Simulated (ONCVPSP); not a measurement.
# An ONCV potential for vanadium, from input to tests

Task: generate the file, and judge it by its errors in other configurations, its logarithmic derivatives, its ghosts and its cutoff.

Method: ONCVPSP 4.0.1.1 (patched build), PBEsol, scalar-relativistic.

**1. Settings**

Typed settings, in words:

* element: vanadium (V, Z = 23)
* type: optimised norm-conserving Vanderbilt (ONCV)
* frozen core: [Ne]
* valence charge: 13
* reference configuration: 3s2 3p6 3d3 4s2
* partial waves: 3s+4s: rc 1.75 bohr, ncon 4, nbas 7, qcut 7.1 1/bohr, 2 projectors; 3p: rc 1.10 bohr, ncon 3, nbas 6, qcut 6.3 1/bohr, 2 projectors, debl 1.3 Ha; 3d: rc 1.35 bohr, ncon 5, nbas 10, qcut 11.7 1/bohr, 2 projectors, debl 1.9 Ha; f scattering state at 0.1 Ha: rc 1.50 bohr, ncon 4, nbas 7, qcut 8 1/bohr, 2 projectors, debl 0.6 Ha
* local potential: polynomial inside 1.00 bohr (lpopt 5, dvloc0 0 Ha)
* core correction: Teter function, fcfact 3.75, rcfact 1.05

The nodes and maxima of the atom's own shells, from an earlier all-electron run, set the scale for the radii.

All-electron outer shells of the reference configuration (PBEsol, scalar-relativistic, ld1.x):

```
shell  level (eV)  outermost node (bohr)  outermost maximum (bohr)
   2p     -502.79                      –                      0.21
   3s      -70.03                   0.38                      0.82
   3p      -43.95                   0.35                      0.84
   3d       -5.18                      –                      0.90
   4s       -4.72                   1.17                      2.76
   4p       -1.43                   1.30                      3.63
```

**2. Generation**

File V.dat:

```
# ATOM AND REFERENCE CONFIGURATION
# atsym  z   nc   nv     iexc    psfile
  V 23.00    3    4  -116133      upf
#
#   n    l    f
    1    0    2.00
    2    0    2.00
    2    1    6.00
    3    0    2.00
    3    1    6.00
    3    2    3.00
    4    0    2.00
#
# PSEUDOPOTENTIAL AND OPTIMIZATION
# lmax
    3
#
#   l,   rc,      ep,       ncon, nbas, qcut
    0    1.75    0.00    4    7    7.10
    1    1.10    0.00    3    6    6.30
    2    1.35    0.00    5   10   11.70
    3    1.50    0.10    4    7    8.00
#
# LOCAL POTENTIAL
# lloc, lpopt,  rc(5),   dvloc0
    4    5    1.00    0.00
#
# VANDERBILT-KLEINMAN-BYLANDER PROJECTORs
# l, nproj, debl
    0    2    2.30
    1    2    1.30
    2    2    1.90
    3    2    0.60
#
# MODEL CORE CHARGE
# icmod, fcfact, rcfact
    3    3.75    1.05
#
# LOG DERIVATIVE ANALYSIS
# epsh1, epsh2, depsh
   -4.00    5.00    0.02
#
# OUTPUT GRID
# rlmax, drl
    6.00    0.01
#
# TEST CONFIGURATIONS
# ncnf
    4
# nvcnf
#   n    l    f
    4
    3    0    2.00
    3    1    6.00
    3    2    3.00
    4    0    1.00
#
    4
    3    0    2.00
    3    1    6.00
    3    2    3.00
    4    0    0.00
#
    4
    3    0    2.00
    3    1    6.00
    3    2    2.00
    4    0    0.00
#
    5
    3    0    2.00
    3    1    6.00
    3    2    2.00
    4    0    2.00
    4    1    1.00
#
```

On the command line:

```bash
$ oncvpsp.x < V.dat > V.out
```

What the program wrote to V.out (without the consistency checks and plot data):

```text
ONCVPSP  (Optimized Norm-Conservinng Vanderbilt PSeudopotential)
scalar-relativistic version 4.0.1.1, modified

#   n    l    f        energy (Ha)
    1    0    2.00    -1.9691688E+02
    2    0    2.00    -2.2119017E+01
    2    1    6.00    -1.8477185E+01
    3    0    2.00    -2.5737261E+00
    3    1    6.00    -1.6150195E+00
    3    2    3.00    -1.9050676E-01
    4    0    2.00    -1.7331107E-01

Reference configufation results
  iterations    25
  all-electron total energy (Ha)   -9.47985168D+02

Begin loop to  construct optimized pseudo wave functions
and semi-local pseudopoentials for all angular momenta

Calculating optimized projector #   1

 for l=   0

    Fraction of norm inside rc  0.971875
    Optimizing pswf for qcut=   7.10 a_B^-1,  ecut=  25.23 Ha
    Residual kinetic energy error=  6.11D-07 Ha

    Energy error per electron        Cutoff
         Ha          eV             Ha
         0.01000     0.27211        6.34
         0.00100     0.02721       11.85
         0.00010     0.00272       18.27
         0.00001     0.00027       21.67

Calculating optimized projector #   2

 for l=   0

    Fraction of norm inside rc  0.066656
    Optimizing pswf for qcut=   7.10 a_B^-1,  ecut=  25.23 Ha
    Residual kinetic energy error=  2.21D-06 Ha

    Energy error per electron        Cutoff
         Ha          eV             Ha
         0.01000     0.27211        4.83
         0.00100     0.02721        9.01
         0.00010     0.00272       18.48
         0.00001     0.00027       22.66

WARNING wellstate: negative energy specified for n= 4 l=  1
WARNING scattering state with energy  0.25000000
WARNING will be used for the first projector

   Wellstate for l =  1  n =  4
     eigenvalue =   0.2500
     asymptotic potential =   0.7500
     half-point radius =  3.5518

Calculating optimized projector #   1

 for l=   1

    Fraction of norm inside rc  0.635847
    Optimizing pswf for qcut=   6.31 a_B^-1,  ecut=  19.91 Ha
    Residual kinetic energy error=  2.19D-03 Ha

    Energy error per electron        Cutoff
         Ha          eV             Ha
         0.01000     0.27211       16.72
         0.00100     0.02721       21.89
         0.00010     0.00272       44.47
         0.00001     0.00027       77.72

Calculating optimized projector #   2

 for l=   1

    Fraction of norm inside rc  0.062514
    Optimizing pswf for qcut=   6.31 a_B^-1,  ecut=  19.91 Ha
    Residual kinetic energy error=  6.37D-04 Ha

    Energy error per electron        Cutoff
         Ha          eV             Ha
         0.01000     0.27211       13.75
         0.00100     0.02721       18.92
         0.00010     0.00272       26.71
         0.00001     0.00027       67.38

   Wellstate for l =  2  n =  5
     eigenvalue =   1.7095
     asymptotic potential =   2.2095
     half-point radius =  3.9579

Calculating optimized projector #   1

 for l=   2

    Fraction of norm inside rc  0.559798
    Optimizing pswf for qcut=  11.69 a_B^-1,  ecut=  68.36 Ha
    Residual kinetic energy error=  5.16D-06 Ha

    Energy error per electron        Cutoff
         Ha          eV             Ha
         0.01000     0.27211       42.48
         0.00100     0.02721       52.43
         0.00010     0.00272       59.84
         0.00001     0.00027       66.03

Calculating optimized projector #   2

 for l=   2

    Fraction of norm inside rc  0.080846
    Optimizing pswf for qcut=  11.69 a_B^-1,  ecut=  68.36 Ha
    Residual kinetic energy error=  9.74D-06 Ha

    Energy error per electron        Cutoff
         Ha          eV             Ha
         0.01000     0.27211       40.98
         0.00100     0.02721       52.48
         0.00010     0.00272       60.99
         0.00001     0.00027       69.14

   Wellstate for l =  3  n =  4
     eigenvalue =   0.1000
     asymptotic potential =   0.6000
     half-point radius = 25.5284

   Wellstate for l =  3  n =  5
     eigenvalue =   0.7000
     asymptotic potential =   1.2000
     half-point radius =  8.1404

Calculating optimized projector #   1

 for l=   3

    Fraction of norm inside rc  0.000010
    Optimizing pswf for qcut=   7.99 a_B^-1,  ecut=  31.94 Ha
    Residual kinetic energy error=  1.29D-09 Ha

    Energy error per electron        Cutoff
         Ha          eV             Ha
         0.01000     0.27211        0.21
         0.00100     0.02721        0.44
         0.00010     0.00272        1.07
         0.00001     0.00027        3.23

Calculating optimized projector #   2

 for l=   3

    Fraction of norm inside rc  0.004785
    Optimizing pswf for qcut=   7.99 a_B^-1,  ecut=  31.94 Ha
    Residual kinetic energy error=  9.93D-07 Ha

    Energy error per electron        Cutoff
         Ha          eV             Ha
         0.01000     0.27211        2.78
         0.00100     0.02721        8.33
         0.00010     0.00272       17.14
         0.00001     0.00027       25.46

Construct Vanderbilt / Kleinmman-Bylander projectors

B matrix Hermiticity error, ll=   0
   1   2    1.6773E-04

  Orthonormal projector coefficients  9.2051E+00  1.5033E+00

B matrix Hermiticity error, ll=   1
   1   2    1.7784E-04

  Orthonormal projector coefficients  5.3908E+00  8.6119E-01

B matrix Hermiticity error, ll=   2
   1   2   -1.3220E-04

  Orthonormal projector coefficients -7.1318E+00 -1.7575E+00

B matrix Hermiticity error, ll=   3
   1   2    1.4688E-08

  Orthonormal projector coefficients -7.6622E+00 -1.0588E+00

Model core correction analysis
  based on d2Exc/dn_idn_j

d2excae - all-electron derivatives

   -4.138838D-02   -3.814728D-02   -2.582421D-02   -2.159176D-03
   -3.814763D-02   -3.630091D-02   -2.576639D-02   -2.708221D-03
   -2.582480D-02   -2.576670D-02   -2.374373D-02   -9.183887D-03
   -2.159112D-03   -2.708030D-03   -9.181006D-03   -3.024003D-02

d2excps - pseudofunction derivatives with no core correction

   -4.933285D-02   -3.999563D-02   -2.815789D-02   -2.867874D-03
   -3.999612D-02   -3.859923D-02   -2.861136D-02   -2.795502D-03
   -2.815812D-02   -2.861170D-02   -2.540231D-02   -9.276340D-03
   -2.868499D-03   -2.795312D-03   -9.273467D-03   -3.029027D-02

rms 2nd derivative error    2.575119E-03

rmatch, rhocmatch    0.4944   22.7915

Teter function model core charge with specified parameters

d2excps - pseudofunction derivatives with core correction

   -4.295648D-02   -3.860907D-02   -2.758958D-02   -2.391574D-03
   -3.860920D-02   -3.808554D-02   -2.835437D-02   -2.693802D-03
   -2.759004D-02   -2.835471D-02   -2.526343D-02   -9.235190D-03
   -2.391516D-03   -2.693606D-03   -9.232315D-03   -3.025467D-02

rms 2nd derivative error    1.325747E-03

Pseudoatom total energy  -71.632450

Diagnostic tests using Vanderbilt-Kleinman-Bylander pseudopotentials
  1 or more projectors used as specified by nproj input data

   l    rcore       rmatch      e in        delta e   norm test  slope test

   0   1.7572265   1.8105797  -2.5737261   0.0000020   1.0001348   1.0001196
   0   1.7572265   1.8105797  -0.1733111   0.0000017   1.0000206   1.0000161

   1   1.1020093   1.1354687  -1.6150195  -0.0000147   1.0001221   1.0001670
   1   1.1020093   1.1354687   0.2500000   0.0000032   1.0002876   1.0002876

   2   1.3505684   1.3915746  -0.1905068   0.0000007   1.0000632   1.0000626
   2   1.3505684   1.3915746   1.7094932   0.0000043   1.0002319   1.0002319

   3   1.5041123   1.5497804   0.1000000   0.0000258   1.0000453   1.0000453
   3   1.5041123   1.5497804   0.7000000   0.0000352   1.0000599   1.0000599

 Testing for bound ghosts
   n   l    E NL Schr. Eq   E Basis Diag.   E Cutoff

   1   0       -2.573724       -2.573722     61.74
   2   0       -0.173309       -0.123049     61.74

   2   1       -1.615034       -1.613036    126.91

   3   2       -0.190506       -0.176222    303.58

 Testing for highly-localized positive-energy ghosts
       l    <radius>/rc     E Basis Diag.   E Cutoff

Test configuration 0

   n   l     f        eae           eps        diff
   1   0  2.0000 -196.91688248
   2   0  2.0000  -22.11901744
   2   1  6.0000  -18.47718504
   3   0  2.0000   -2.57372609   -2.57372407    2.03D-06
   3   1  6.0000   -1.61501952   -1.61503423   -1.47D-05
   3   2  3.0000   -0.19050676   -0.19050608    6.74D-07
   4   0  2.0000   -0.17331107   -0.17330939    1.68D-06

    Total energies and differences
      AE_ref= -9.47985168D+02  AE_tst= -9.47985168D+02  dif=  0.00D+00
      PS_ref= -7.16324504D+01  PS_tst= -7.16324504D+01  dif=  0.00D+00
      PSP excitation error=  0.00D+00

Test configuration 1

   n   l     f        eae           eps        diff
   1   0  2.0000 -197.19962580
   2   0  2.0000  -22.39561771
   2   1  6.0000  -18.75431344
   3   0  2.0000   -2.85330077   -2.85348147   -1.81D-04
   3   1  6.0000   -1.89493952   -1.89502036   -8.08D-05
   3   2  3.0000   -0.46505150   -0.46516816   -1.17D-04
   4   0  1.0000   -0.40066232   -0.40065121    1.11D-05

    Total energies and differences
      AE_ref= -9.47985168D+02  AE_tst= -9.47700359D+02  dif=  2.85D-01
      PS_ref= -7.16324504D+01  PS_tst= -7.13476247D+01  dif=  2.85D-01
      PSP excitation error= -1.68D-05

Test configuration 2

   n   l     f        eae           eps        diff
   1   0  2.0000 -197.53293121
   2   0  2.0000  -22.71999744
   2   1  6.0000  -19.07944930
   3   0  2.0000   -3.17992464   -3.18065054   -7.26D-04
   3   1  6.0000   -2.22132154   -2.22160324   -2.82D-04
   3   2  3.0000   -0.78157899   -0.78194487   -3.66D-04

    Total energies and differences
      AE_ref= -9.47985168D+02  AE_tst= -9.47178390D+02  dif=  8.07D-01
      PS_ref= -7.16324504D+01  PS_tst= -7.08256232D+01  dif=  8.07D-01
      PSP excitation error= -4.89D-05

Test configuration 3

   n   l     f        eae           eps        diff
   1   0  2.0000 -198.18654663
   2   0  2.0000  -23.40181227
   2   1  6.0000  -19.75881977
   3   0  2.0000   -3.80565990   -3.80936901   -3.71D-03
   3   1  6.0000   -2.83570831   -2.83577166   -6.34D-05
   3   2  2.0000   -1.35642818   -1.35542095    1.01D-03

    Total energies and differences
      AE_ref= -9.47985168D+02  AE_tst= -9.46118173D+02  dif=  1.87D+00
      PS_ref= -7.16324504D+01  PS_tst= -6.97655238D+01  dif=  1.87D+00
      PSP excitation error=  6.84D-05

Test configuration 4

   n   l     f        eae           eps        diff
   1   0  2.0000 -197.16753045
   2   0  2.0000  -22.40077771
   2   1  6.0000  -18.75607350
   3   0  2.0000   -2.81672407   -2.81820325   -1.48D-03
   3   1  6.0000   -1.84944952   -1.84906720    3.82D-04
   3   2  2.0000   -0.39066261   -0.38934151    1.32D-03
   4   0  2.0000   -0.24123577   -0.24130797   -7.22D-05
   4   1  1.0000   -0.09507639   -0.09506641    9.98D-06

    Total energies and differences
      AE_ref= -9.47985168D+02  AE_tst= -9.47771918D+02  dif=  2.13D-01
      PS_ref= -7.16324504D+01  PS_tst= -7.14197371D+01  dif=  2.13D-01
      PSP excitation error=  5.36D-04
```

Run time: 7.8 s. Hardware: 1 thread of Neoverse-N1, shared host.

The projector energies used in the p channel were -1.615, 0.250 Ha; the program set a typed value aside.

Partial waves on a coarse radial grid (AE all-electron, PS pseudo):

```
r (bohr)    3p AE   3p PS   3d AE   3d PS
   0.088  -0.3868  0.0311  0.0293  0.0069
   0.175  -0.5474  0.1183  0.1340  0.0497
   0.262  -0.3482  0.2508  0.2781  0.1477
   0.350   0.0082  0.4140  0.4256  0.2972
   0.438   0.3694  0.5876  0.5538  0.4706
   0.525   0.6617  0.7507  0.6541  0.6306
   0.612   0.8703  0.8892  0.7277  0.7519
   0.700   0.9988  0.9911  0.7764  0.8239
   0.788   1.0581  1.0479  0.8033  0.8501
   0.875   1.0654  1.0600  0.8129  0.8455
   0.962   1.0362  1.0348  0.8095  0.8260
   1.050   0.9824  0.9822  0.7963  0.8018
   1.138   0.9140  0.9139  0.7762  0.7772
   1.225   0.8391  0.8390  0.7517  0.7518
   1.312   0.7619  0.7618  0.7243  0.7242
   1.400   0.6850  0.6849  0.6947  0.6946
   1.487   0.6123  0.6122  0.6646  0.6645
   1.575   0.5434  0.5434  0.6340  0.6339
   1.662   0.4807  0.4807  0.6040  0.6040
   1.750   0.4230  0.4229  0.5744  0.5744
   1.838   0.3710  0.3710  0.5457  0.5457
   1.925   0.3250  0.3250  0.5184  0.5184
   2.012   0.2841  0.2841  0.4923  0.4923
   2.100   0.2475  0.2475  0.4671  0.4670
   2.188   0.2153  0.2153  0.4431  0.4430
   2.275   0.1873  0.1873  0.4205  0.4205
```

Densities times 4π (e/bohr³); a dash where the program caps the true core:

```
r (bohr)  pseudo valence  true core  model core
   0.088           9.767          –       78.01
   0.262           14.73          –       37.39
   0.438           21.19      47.23       7.421
   0.612           22.45      4.818      0.4025
   0.788           17.65     0.4502   0.0001352
   0.962           11.29    0.04238   0.0004181
   1.138           6.417   0.003912   8.147e-05
   1.312           3.524  0.0003747   6.169e-07
   1.487            1.93  3.618e-05   2.841e-06
   1.662           1.098  3.558e-06           0
   1.838          0.6671  3.488e-07           0
   2.012          0.4412          0           0
   2.188          0.3131          0           0
```

**3. The configuration tests of the same run**

Excitation and ionisation energies from 3s2 3p6 3d3 4s2, with the error of the potential.

```tsv
valence configuration	charge	ΔE all-electron (eV)	error AE − PS (meV)
3s2 3p6 3d3 4s1	+1	7.750	-0.5
3s2 3p6 3d3 4s0	+2	21.954	-1.3
3s2 3p6 3d2 4s0	+3	50.804	+1.9
3s2 3p6 3d2 4s2 4p1	0	5.803	+15
```

**4. Scattering by logarithmic derivatives**

Taken from the files of the generation run. The phase is arctan(r·R′/R) of the radial function R, unwrapped, with energies in Ha. A pole is an energy at which the radial function vanishes at the test radius. The pseudo phase is shifted by a multiple of π to meet the all-electron one at the reference energy. Levels narrower than the energy grid can be missing from the poles. The last column is the largest difference on the grid between −0.5 and +0.5 Ha.

```tsv
channel	radius (bohr)	reference (Ha)	poles AE	poles PS	window around the reference with phases within 0.05 rad (Ha)	largest difference near zero (rad)
s	1.78	-0.17	-2.36, 4.63	-2.36, 4.44	the whole range	0.000
p	1.12	-1.62	1.50	1.50	the whole range	0.000
d	1.37	-0.19	1.14	1.14	the whole range	0.000
f	1.52	0.10	none	none	the whole range	0.000
```

Phases (rad) along the scan:

```
E (Ha)    s AE    s PS    f AE    f PS
 -3.98   1.218   1.218   1.324   1.324
 -3.50   1.111   1.110   1.310   1.310
 -3.02   0.634   0.633   1.294   1.294
 -2.54  -1.398  -1.398   1.274   1.274
 -2.06  -1.710  -1.710   1.251   1.251
 -1.58  -1.833  -1.833   1.222   1.222
 -1.10  -1.942  -1.942   1.185   1.185
 -0.62  -2.090  -2.090   1.137   1.137
 -0.14  -2.349  -2.349   1.070   1.070
  0.34  -2.882  -2.883   0.973   0.973
  0.82  -3.646  -3.647   0.823   0.823
  1.30  -4.122  -4.124   0.570   0.570
  1.78  -4.350  -4.352   0.146   0.146
  2.26  -4.474  -4.477  -0.401  -0.401
  2.74  -4.552  -4.556  -0.835  -0.835
  3.22  -4.607  -4.612  -1.096  -1.096
  3.70  -4.649  -4.656  -1.253  -1.253
  4.18  -4.684  -4.693  -1.355  -1.356
  4.66  -4.714  -4.728  -1.429  -1.429
```

**5. Plane-wave cutoff and ghosts**

From the same output: the cutoffs (Ha) at which the residual kinetic energy of the hardest occupied pseudo-wave falls to 1 and 0.1 mHa per electron are 52 Ha and 60 Ha.

The program's own ghost test: no bound ghost flagged; no localised positive-energy state flagged.

Cutoff (Ha) at which the first wave of each channel reaches a given error (Ha per electron):

```
  error     s     p     d    f
1.0e-02   6.3  16.7  42.5  0.2
3.2e-03   7.5  19.1  47.7  0.3
1.0e-03  11.8  21.9  52.4  0.4
3.2e-04  15.8  34.1  56.3  0.7
1.0e-04  18.3  44.5  59.8  1.1
3.2e-05  20.0  69.3  62.9  1.7
1.0e-05  21.7  77.7  66.0  3.2
```

**6. Results**

```
                                                quantity                             value
  cutoffs for 1 and 0.1 mHa per electron, occupied waves                   52 Ha and 60 Ha
                                            bound ghosts                        none found
                                          GHOST(+) flags                none at low energy
                            largest test error (AE − PS)  +15 meV, for 3s2 3p6 3d2 4s2 4p1
largest phase difference near zero energy, channels read                         0.000 rad
 rms error of d²Exc/dn², without and with the model core                 2.58 and 1.33 mHa
                 projector energies reset by the program               p: -1.615, 0.250 Ha
```

**Reading.** The worst unpolarised test, 3s2 3p6 3d2 4s2 4p1, is off by 15 meV on 5.8 eV; by total energies transferability rates as good. The potential is hard: the looser tolerance needs 52 Ha. At the looser tolerance the 3d wave is the slowest; 3p needs 22 Ha. The program's ghost test flags no bound state. Near zero energy the phases of the channels with partial waves agree within 0.001 rad. All of this concerns the isolated atom, not yet a solid.
